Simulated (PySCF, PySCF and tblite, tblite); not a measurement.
# C₇H₁₂S: conformers and averaged spectra, part 3 of 4

PySCF and tblite. Atoms count from 0. The steps go on from the part before.

### Step 10. Averages: properties at B3LYP/6-31G*

Job settings and geometry (Å):

```
{"job": {"study": "conf", "smiles": "C=C[C@@H]1CCCSC1", "search": {"seed": 4304, "n_embed": 90, "ff_keep": 18, "window": 2.5, "nmax": 10, "temps": [180, 220, 298.15, 350, 450], "t_ref": 298.15, "order": 0.002, "w0": 100.0}, "level": {"nmr": {"xc": "B3LYP", "basis": "6-31G*"}}, "kind": "conf"}, "charge": 0, "multiplicity": 1}
C     -3.095094    -0.202368     0.068596
C     -1.897729    -0.460470    -0.421510
C     -0.608812    -0.118224     0.264147
C      0.215516     0.839750    -0.606094
C      1.508299     1.274783     0.081206
C      2.430882     0.098113     0.351658
S      1.668158    -1.075345     1.515001
C      0.170796    -1.402725     0.538658
H     -3.996983    -0.465259    -0.457590
H     -3.224446     0.285873     1.020694
H     -1.791860    -0.951889    -1.380445
H     -0.824933     0.366853     1.221739
H     -0.389585     1.721173    -0.829490
H      0.454274     0.349283    -1.554023
H      2.031580     1.994463    -0.553980
H      1.272430     1.767703     1.027036
H      3.358735     0.420823     0.821402
H      2.663426    -0.444770    -0.566376
H      0.473559    -1.887337    -0.391685
H     -0.423361    -2.099752     1.128536
```

Output:

```text
conformer  sym    E(xTB)   E(DFT)   G(298.15 K)  weight  dipole/D
    1     C1      0.000    0.000    0.000   0.5689    1.811
    2     C1      0.981    0.581    0.763   0.1570    1.834
    3     C1      0.985    0.399    0.611   0.2030    1.667
    4     C1      1.111    1.165    1.283   0.0653    1.790
    5     C1      1.686    2.364    2.708   0.0059    1.954

mean shielding (ppm) by class
class atoms           180 K      220 K   298.15 K      350 K      450 K
  0 C  0             85.385     85.514     85.651     85.689     85.703
  1 C  1              56.77     56.802     56.871     56.917     57.004
  2 C  2            145.078    145.485    146.099    146.408    146.862
  3 C  3            157.183    157.243    157.288    157.294    157.291
  4 C  4              161.9    161.933    162.033    162.104    162.233
  5 C  5            157.835    157.804     157.76    157.738    157.706
  6 S  6            523.568    524.063    525.165    525.868    527.054
  7 C  7            153.196    153.265    153.381    153.446     153.55
  8 H  8              27.66     27.652     27.639     27.631     27.617
  9 H  9             27.466     27.478     27.492     27.496     27.499
 10 H  10            26.581     26.538     26.471     26.437      26.39
 11 H  11            29.935     29.934     29.932     29.931     29.929
 12 H  12            30.549     30.545     30.542     30.543     30.545
 13 H  13            31.179     31.172     31.157     31.149     31.134
 14 H  14            30.445     30.439     30.431     30.427     30.421
 15 H  15            30.564     30.569     30.578     30.583     30.593
 16 H  16            30.091     30.084     30.072     30.065     30.053
 17 H  17            29.882     29.885     29.891     29.895     29.901
 18 H  18            29.951     29.953     29.955     29.955     29.955
 19 H  19            30.021     30.003     29.975     29.959     29.935
```

Wall time 1.8 min (1 thread of Arm Neoverse V2, shared host). This counts the runs that the step sums up.

The search (ETKDG, MMFF94s, GFN2-xTB) embedded 90 structures, kept 17 distinct ones after the force field and 6 after xTB; 5 were carried on (window 2.5 kcal/mol at the search's own energies). Energies: B3LYP/6-31G* with D3(BJ).

The conformers at 298 K:

```
no.  group  mirror pair  ΔE xTB  ΔE DFT    ΔG  weight (%)  μ (D)  C0–C1–C2–C3 (°)     A, B, C (GHz)
  1     C1           no    0.00    0.00  0.00        56.9   1.81             -120  3.16, 1.15, 0.92
  2     C1           no    0.98    0.58  0.76        15.7   1.83              116  3.02, 1.23, 0.95
  3     C1           no    0.98    0.40  0.61        20.3   1.67                7  3.23, 1.18, 0.93
  4     C1           no    1.11    1.17  1.28         6.5   1.79              -95  2.66, 1.37, 1.13
  5     C1           no    1.69    2.36  2.71         0.6   1.95              130  2.25, 1.69, 1.30
```

Energies in kcal/mol. ΔG holds xTB vibrations and rotation, symmetry numbers and mirror pairs.

Weights (%) by temperature:

```
no.  180 K  220 K  298 K  350 K  450 K
  1   73.4   66.5   56.9   52.4   46.3
  3   14.7   17.4   20.3   21.4   22.4
  2    9.5   12.1   15.7   17.2   19.1
  4    2.3    3.8    6.5    8.0   10.3
  5    0.1    0.2    0.6    1.0    1.9
```

Other ways of weighting, at the same temperature:

```
                                  scheme    1   3   2   4   5  mean μ (D)
                         DFT free energy   57  20  16   7   1        1.78
            DFT energy, symmetry counted   49  25  18   7   1        1.78
                        DFT energy alone   49  25  18   7   1        1.78
            xTB energy, symmetry counted   63  12  12  10   4        1.80
                         xTB free energy   70   9  10   9   2        1.80
                   lowest conformer only  100   0   0   0   0        1.81
                           equal weights   20  20  20  20  20        1.81
conformers found from three starts alone   61  22  17   0   0        1.78
```

Shifts against references run at the same level (1H TMS 32.51, 13C TMS 191.9 ppm of shielding), by class of atoms, at 298 K:

```
atoms                         environment    no. 1    no. 3    no. 2  average
   C1                           alkene CH    135.2    134.4    136.0    135.0
   C0                terminal =CH2 carbon    107.1    104.9    104.1    106.3
   C2                      allylic sp3 CH     48.2     43.2     43.4     45.8
   C7                 sp3 CH2 bonded to S     38.9     39.6     36.3     38.5
   C3                   sp3 CH2 in a ring     35.2     30.9     36.2     34.6
   C5                 sp3 CH2 bonded to S     34.0     34.3     34.4     34.1
   C4                   sp3 CH2 in a ring     29.9     30.5     31.1     29.9
  H10            hydrogen on an alkene CH     5.80     6.16     6.14     6.04
   H9  hydrogen on a terminal =CH2 carbon     5.10     4.87     4.86     5.01
   H8  hydrogen on a terminal =CH2 carbon     4.83     4.89     4.88     4.87
  H17  hydrogen on an sp3 CH2 bonded to S     2.63     2.64     2.60     2.62
  H11       hydrogen on an allylic sp3 CH     2.57     2.56     2.59     2.57
  H18  hydrogen on an sp3 CH2 bonded to S     2.57     2.40     2.71     2.55
  H19  hydrogen on an sp3 CH2 bonded to S     2.44     2.49     2.70     2.53
  H16  hydrogen on an sp3 CH2 bonded to S     2.40     2.44     2.42     2.43
  H14    hydrogen on an sp3 CH2 in a ring     2.04     2.14     2.07     2.07
  H12    hydrogen on an sp3 CH2 in a ring     1.93     2.11     2.00     1.96
  H15    hydrogen on an sp3 CH2 in a ring     1.95     1.94     1.95     1.93
  H13    hydrogen on an sp3 CH2 in a ring     1.32     1.41     1.17     1.35
   S6                      sulfide sulfur  524 (σ)  515 (σ)  528 (σ)  525 (σ)
```

Effective distances for nuclear Overhauser effects, ⟨r⁻⁶⟩^(−1/6) over all pairs of two classes (Å): H12···H13 1.77; H14···H15 1.77; H16···H17 1.78; H18···H19 1.78; H8···H9 1.83; H8···H10 2.43; H12···H14 2.47; H11···H12 2.49.

### Step 11. Shieldings, conformer 1: KT3/cc-pVDZ

Job settings and geometry (Å):

```
{"job": {"xc": "KT3", "basis": "cc-pVDZ", "grid": 1, "kind": "nmr", "pop": false}, "charge": 0, "multiplicity": 1}
C     -3.097595    -0.198257     0.071824
C     -1.900758    -0.460193    -0.428111
C     -0.606728    -0.126011     0.264820
C      0.221067     0.830683    -0.612025
C      1.511565     1.275154     0.082814
C      2.442655     0.098162     0.355970
S      1.684062    -1.099425     1.487683
C      0.171280    -1.418589     0.541918
H     -4.007034    -0.454824    -0.455299
H     -3.230902     0.286951     1.030473
H     -1.798842    -0.949001    -1.394005
H     -0.817098     0.366042     1.224120
H     -0.384907     1.713181    -0.838893
H      0.463095     0.339718    -1.561254
H      2.026834     2.001245    -0.555313
H      1.266720     1.769647     1.028212
H      3.350877     0.443163     0.853355
H      2.725418    -0.389581    -0.581354
H      0.404937    -1.929001    -0.396864
H     -0.429794    -2.088385     1.159409
```

Output:

```text
final grid: 72240 points
cycle   1  E = -679.4156506014  dE =  6.903e-01  |g| = 5.211e-01  |ddm| = 8.615e+00
cycle   2  E = -679.3444403601  dE =  7.121e-02  |g| = 7.370e-01  |ddm| = 2.821e+00
cycle   3  E = -679.4984486820  dE = -1.540e-01  |g| = 1.165e-01  |ddm| = 1.502e+00
cycle   4  E = -679.5018592781  dE = -3.411e-03  |g| = 4.066e-02  |ddm| = 2.554e-01
cycle   5  E = -679.5022355125  dE = -3.762e-04  |g| = 1.863e-02  |ddm| = 8.054e-02
cycle   6  E = -679.5023276840  dE = -9.217e-05  |g| = 5.459e-03  |ddm| = 3.302e-02
cycle   7  E = -679.5023357694  dE = -8.085e-06  |g| = 8.879e-04  |ddm| = 9.731e-03
cycle   8  E = -679.5023359728  dE = -2.034e-07  |g| = 3.444e-04  |ddm| = 2.288e-03
cycle   9  E = -679.5023360042  dE = -3.141e-08  |g| = 6.603e-05  |ddm| = 6.742e-04
cycle  10  E = -679.5023360052  dE = -9.597e-10  |g| = 3.359e-05  |ddm| = 1.680e-04
cycle  11  E = -679.5023360054  dE = -2.933e-10  |g| = 1.155e-05  |ddm| = 7.728e-05
converged SCF energy = -679.5023360054

GIAO shielding tensors (ppm)
atom      isotropic    diamagn.    paramagn.     s11        s22        s33       span
  0 C       91.448     252.254    -160.806      2.945    104.199    167.200    164.255
  1 C       61.706     252.162    -190.456    -42.908     72.058    155.969    198.877
  2 C      143.150     245.872    -102.722    123.798    141.470    164.182     40.385
  3 C      157.437     246.050     -88.612    149.705    155.728    166.879     17.173
  4 C      162.220     245.081     -82.861    152.103    166.018    168.541     16.439
  5 C      159.322     245.469     -86.146    150.318    159.545    168.104     17.786
  6 S      553.563    1056.954    -503.390    465.112    528.816    666.762    201.650
  7 C      154.503     245.877     -91.374    142.869    151.430    169.209     26.340
  8 H       26.887      27.871      -0.984     24.282     25.611     30.768      6.486
  9 H       26.615      33.381      -6.766     23.404     25.730     30.711      7.307
 10 H       26.034      32.357      -6.322     23.171     25.457     29.474      6.303
 11 H       29.434      35.434      -6.000     26.664     28.712     32.927      6.264
 12 H       29.871      32.044      -2.173     25.431     29.302     34.879      9.449
 13 H       30.573      33.611      -3.038     27.579     29.478     34.661      7.082
 14 H       29.641      28.866       0.775     25.083     27.741     36.100     11.017
 15 H       29.947      31.426      -1.479     27.063     28.035     34.742      7.680
 16 H       29.381      28.319       1.062     24.661     27.270     36.212     11.551
 17 H       29.145      30.743      -1.598     24.499     27.738     35.199     10.701
 18 H       29.256      32.284      -3.029     24.582     28.974     34.211      9.628
 19 H       29.395      30.799      -1.404     24.552     28.687     34.947     10.394
```

It took 26 s on 1 thread of Arm Neoverse V2, shared host; peak memory 0.71 GiB.

This run: HOMO -5.00 eV, LUMO -0.60 eV; dipole 1.52 D.

### Step 12. Single-point energy, conformer 1: r2SCAN/cc-pVDZ

Changed since step 11:

```diff
@@ -1,2 +1,2 @@
-{"job": {"xc": "KT3", "basis": "cc-pVDZ", "grid": 1, "kind": "nmr", "pop": false}, "charge": 0, "multiplicity": 1}
+{"job": {"xc": "r2SCAN", "basis": "cc-pVDZ", "kind": "sp"}, "charge": 0, "multiplicity": 1}
 C     -3.097595    -0.198257     0.071824
```

Output:

```text
coarse grid: 72240 points
cycle   1  E = -671.8943852354  dE =  6.508e-01  |g| = 4.676e-01  |ddm| = 8.298e+00
cycle   2  E = -671.8590115029  dE =  3.537e-02  |g| = 6.036e-01  |ddm| = 2.181e+00
cycle   3  E = -671.9585036658  dE = -9.949e-02  |g| = 9.209e-02  |ddm| = 1.121e+00
cycle   4  E = -671.9606211663  dE = -2.118e-03  |g| = 3.211e-02  |ddm| = 2.005e-01
cycle   5  E = -671.9608419974  dE = -2.208e-04  |g| = 1.550e-02  |ddm| = 6.343e-02
cycle   6  E = -671.9609044017  dE = -6.240e-05  |g| = 4.717e-03  |ddm| = 2.673e-02
cycle   7  E = -671.9609103906  dE = -5.989e-06  |g| = 6.819e-04  |ddm| = 7.859e-03
final grid: 154672 points
cycle   8  E = -671.9631009824  dE = -1.493e-06  |g| = 1.664e-03  |ddm| = 1.462e-02
cycle   9  E = -671.9630999795  dE =  1.003e-06  |g| = 2.567e-03  |ddm| = 6.942e-03
cycle  10  E = -671.9631017001  dE = -1.721e-06  |g| = 2.516e-04  |ddm| = 4.131e-03
cycle  11  E = -671.9631017179  dE = -1.777e-08  |g| = 6.499e-05  |ddm| = 6.015e-04
cycle  12  E = -671.9631017188  dE = -9.913e-10  |g| = 2.958e-05  |ddm| = 1.281e-04
converged SCF energy = -671.9631017188
```

Run time: 37 s. Hardware: 1 thread of Arm Neoverse V2, shared host; peak memory 0.49 GiB.

Key values: HOMO -5.16 eV, LUMO -0.46 eV; dipole 1.65 D.

### Step 13. Shieldings, conformer 2: KT3/cc-pVDZ

Job settings and geometry (Å):

```
{"job": {"xc": "KT3", "basis": "cc-pVDZ", "grid": 1, "kind": "nmr", "pop": false}, "charge": 0, "multiplicity": 1}
C      2.888704    -0.331860     0.266786
C      2.006593     0.324362    -0.469705
C      0.540684     0.001807    -0.615450
C     -0.281983     1.097333     0.092435
C     -1.782428     0.957352    -0.180615
C     -2.336474    -0.362210     0.347068
S     -1.560059    -1.782855    -0.470568
C      0.165438    -1.381402    -0.081955
H      3.922504    -0.016705     0.319084
H      2.643908    -1.210398     0.848381
H      2.319792     1.204712    -1.026528
H      0.293695     0.033596    -1.686481
H      0.052819     2.077687    -0.260401
H     -0.094538     1.049294     1.170576
H     -2.310086     1.787763     0.301235
H     -1.964763     1.019995    -1.258230
H     -3.402595    -0.437912     0.126120
H     -2.202025    -0.426506     1.430628
H      0.331132    -1.441482     0.997179
H      0.764533    -2.151893    -0.570563
```

Output:

```text
final grid: 72240 points
cycle   1  E = -679.4141889984  dE =  6.949e-01  |g| = 5.221e-01  |ddm| = 8.653e+00
cycle   2  E = -679.3389500894  dE =  7.524e-02  |g| = 7.495e-01  |ddm| = 2.810e+00
cycle   3  E = -679.4968800896  dE = -1.579e-01  |g| = 1.163e-01  |ddm| = 1.496e+00
cycle   4  E = -679.5004101825  dE = -3.530e-03  |g| = 3.380e-02  |ddm| = 2.557e-01
cycle   5  E = -679.5006631858  dE = -2.530e-04  |g| = 1.647e-02  |ddm| = 7.288e-02
cycle   6  E = -679.5007313190  dE = -6.813e-05  |g| = 6.177e-03  |ddm| = 3.002e-02
cycle   7  E = -679.5007418380  dE = -1.052e-05  |g| = 8.023e-04  |ddm| = 1.009e-02
cycle   8  E = -679.5007419995  dE = -1.616e-07  |g| = 3.126e-04  |ddm| = 2.033e-03
cycle   9  E = -679.5007420255  dE = -2.596e-08  |g| = 6.635e-05  |ddm| = 6.464e-04
cycle  10  E = -679.5007420265  dE = -1.020e-09  |g| = 3.241e-05  |ddm| = 1.651e-04
cycle  11  E = -679.5007420268  dE = -2.738e-10  |g| = 1.072e-05  |ddm| = 7.181e-05
converged SCF energy = -679.5007420268

GIAO shielding tensors (ppm)
atom      isotropic    diamagn.    paramagn.     s11        s22        s33       span
  0 C       94.228     253.615    -159.387      4.958     97.019    180.706    175.748
  1 C       60.845     251.876    -191.031    -39.636     66.425    155.747    195.382
  2 C      147.658     247.665    -100.007    130.990    146.655    165.329     34.339
  3 C      156.278     246.441     -90.164    144.878    157.047    166.908     22.030
  4 C      160.813     245.275     -84.462    152.382    164.395    165.663     13.281
  5 C      158.846     245.694     -86.849    149.688    158.627    168.222     18.534
  6 S      557.174    1057.265    -500.091    477.233    522.187    672.102    194.869
  7 C      157.374     247.681     -90.307    151.333    154.409    166.381     15.048
  8 H       26.844      27.495      -0.650     24.733     25.689     30.111      5.377
  9 H       26.851      34.539      -7.687     23.882     24.826     31.846      7.964
 10 H       25.633      30.838      -5.206     23.718     24.638     28.543      4.826
 11 H       29.405      33.060      -3.655     25.877     29.183     33.155      7.279
 12 H       29.757      32.026      -2.268     25.172     29.191     34.909      9.737
 13 H       30.770      34.177      -3.407     27.895     29.694     34.721      6.826
 14 H       29.615      28.917       0.698     24.895     27.834     36.115     11.220
 15 H       29.951      30.955      -1.005     26.781     28.176     34.894      8.112
 16 H       29.359      28.469       0.890     24.517     27.350     36.209     11.691
 17 H       29.166      31.396      -2.231     24.409     27.833     35.255     10.846
 18 H       29.046      34.513      -5.467     23.845     29.018     34.274     10.429
 19 H       29.183      31.864      -2.681     23.846     28.583     35.120     11.273
```

Wall time 26 s (1 thread of Arm Neoverse V2, shared host); peak memory 0.71 GiB.

This run: HOMO -5.00 eV, LUMO -0.43 eV; dipole 1.55 D.

### Step 14. Single-point energy, conformer 2: r2SCAN/cc-pVDZ

Changed since step 13:

```diff
@@ -1,2 +1,2 @@
-{"job": {"xc": "KT3", "basis": "cc-pVDZ", "grid": 1, "kind": "nmr", "pop": false}, "charge": 0, "multiplicity": 1}
+{"job": {"xc": "r2SCAN", "basis": "cc-pVDZ", "kind": "sp"}, "charge": 0, "multiplicity": 1}
 C      2.888704    -0.331860     0.266786
```

Output:

```text
coarse grid: 72240 points
cycle   1  E = -671.8933998109  dE =  6.555e-01  |g| = 4.689e-01  |ddm| = 8.326e+00
cycle   2  E = -671.8549475040  dE =  3.845e-02  |g| = 6.152e-01  |ddm| = 2.186e+00
cycle   3  E = -671.9574327516  dE = -1.025e-01  |g| = 9.354e-02  |ddm| = 1.122e+00
cycle   4  E = -671.9597024685  dE = -2.270e-03  |g| = 2.681e-02  |ddm| = 2.019e-01
cycle   5  E = -671.9598629815  dE = -1.605e-04  |g| = 1.201e-02  |ddm| = 5.613e-02
cycle   6  E = -671.9598964859  dE = -3.350e-05  |g| = 5.293e-03  |ddm| = 2.267e-02
cycle   7  E = -671.9599041709  dE = -7.685e-06  |g| = 6.401e-04  |ddm| = 8.082e-03
final grid: 154672 points
cycle   8  E = -671.9621177950  dE = -1.476e-06  |g| = 1.590e-03  |ddm| = 1.410e-02
cycle   9  E = -671.9621167698  dE =  1.025e-06  |g| = 2.541e-03  |ddm| = 6.576e-03
cycle  10  E = -671.9621184295  dE = -1.660e-06  |g| = 3.273e-04  |ddm| = 3.990e-03
cycle  11  E = -671.9621184576  dE = -2.812e-08  |g| = 1.061e-04  |ddm| = 6.560e-04
cycle  12  E = -671.9621184606  dE = -3.010e-09  |g| = 2.475e-05  |ddm| = 1.808e-04
cycle  13  E = -671.9621184608  dE = -1.742e-10  |g| = 6.330e-06  |ddm| = 5.767e-05
converged SCF energy = -671.9621184608
```

It took 40 s on 1 thread of Arm Neoverse V2, shared host; peak memory 0.5 GiB.

Key values: HOMO -5.16 eV, LUMO -0.30 eV; dipole 1.69 D.

### Step 15. Shieldings, conformer 3: KT3/cc-pVDZ

Job settings and geometry (Å):

```
{"job": {"xc": "KT3", "basis": "cc-pVDZ", "grid": 1, "kind": "nmr", "pop": false}, "charge": 0, "multiplicity": 1}
C      2.641618    -0.709002    -0.622433
C      2.099123     0.085524     0.286620
C      0.629044     0.224221     0.591524
C     -0.218405    -0.941703     0.063153
C     -1.675114    -0.834866     0.525858
C     -2.355974     0.408631    -0.037637
S     -1.558857     1.929109     0.548290
C      0.132101     1.557747     0.012049
H      3.711270    -0.730704    -0.784329
H      2.066611    -1.379777    -1.246457
H      2.735617     0.742137     0.875478
H      0.512883     0.272616     1.683532
H      0.201814    -1.884607     0.426682
H     -0.190094    -0.960473    -1.031728
H     -2.221034    -1.724336     0.192760
H     -1.712472    -0.804856     1.619636
H     -3.389065     0.463479     0.310427
H     -2.360088     0.378029    -1.131107
H      0.198627     1.539546    -1.079265
H      0.747246     2.379963     0.382238
```

Output:

```text
final grid: 72240 points
cycle   1  E = -679.4142044296  dE =  6.939e-01  |g| = 5.225e-01  |ddm| = 8.653e+00
cycle   2  E = -679.3378937564  dE =  7.631e-02  |g| = 7.521e-01  |ddm| = 2.817e+00
cycle   3  E = -679.4972694774  dE = -1.594e-01  |g| = 1.112e-01  |ddm| = 1.501e+00
cycle   4  E = -679.5005498586  dE = -3.280e-03  |g| = 3.121e-02  |ddm| = 2.490e-01
cycle   5  E = -679.5007649920  dE = -2.151e-04  |g| = 1.492e-02  |ddm| = 6.858e-02
cycle   6  E = -679.5008179955  dE = -5.300e-05  |g| = 6.408e-03  |ddm| = 2.872e-02
cycle   7  E = -679.5008295094  dE = -1.151e-05  |g| = 1.031e-03  |ddm| = 1.040e-02
cycle   8  E = -679.5008297762  dE = -2.668e-07  |g| = 3.552e-04  |ddm| = 2.351e-03
cycle   9  E = -679.5008298098  dE = -3.355e-08  |g| = 5.430e-05  |ddm| = 7.003e-04
cycle  10  E = -679.5008298106  dE = -7.776e-10  |g| = 2.031e-05  |ddm| = 1.309e-04
converged SCF energy = -679.5008298106

GIAO shielding tensors (ppm)
atom      isotropic    diamagn.    paramagn.     s11        s22        s33       span
  0 C       92.942     254.124    -161.182      3.158     95.242    180.425    177.267
  1 C       62.567     251.738    -189.171    -37.014     66.563    158.150    195.164
  2 C      147.680     247.750    -100.070    131.653    146.928    164.459     32.806
  3 C      161.692     247.869     -86.177    157.306    163.538    164.233      6.927
  4 C      161.010     245.330     -84.320    152.560    164.733    165.737     13.178
  5 C      158.799     245.529     -86.730    149.839    158.725    167.831     17.992
  6 S      541.660    1056.873    -515.214    459.275    518.330    647.374    188.099
  7 C      153.505     246.111     -92.606    138.244    152.637    169.635     31.391
  8 H       26.809      27.335      -0.527     24.778     25.686     29.961      5.183
  9 H       26.795      35.204      -8.408     23.820     24.892     31.675      7.855
 10 H       25.558      30.229      -4.671     23.567     24.562     28.545      4.977
 11 H       29.454      33.148      -3.695     26.003     29.072     33.286      7.283
 12 H       29.755      32.945      -3.190     24.863     29.293     35.109     10.247
 13 H       30.349      35.760      -5.410     26.588     29.890     34.570      7.982
 14 H       29.545      29.431       0.114     24.837     27.798     36.000     11.164
 15 H       29.935      31.079      -1.144     27.031     27.967     34.808      7.777
 16 H       29.329      28.382       0.947     24.538     27.325     36.123     11.585
 17 H       29.123      31.375      -2.252     24.403     27.782     35.185     10.781
 18 H       29.474      32.899      -3.425     24.960     29.318     34.143      9.183
 19 H       29.286      30.924      -1.638     24.264     28.570     35.022     10.758
```

It took 25 s on 1 thread of Arm Neoverse V2, shared host; peak memory 0.71 GiB.

This run: HOMO -5.01 eV, LUMO -0.61 eV; dipole 1.40 D.

[end of part 3 of 4]
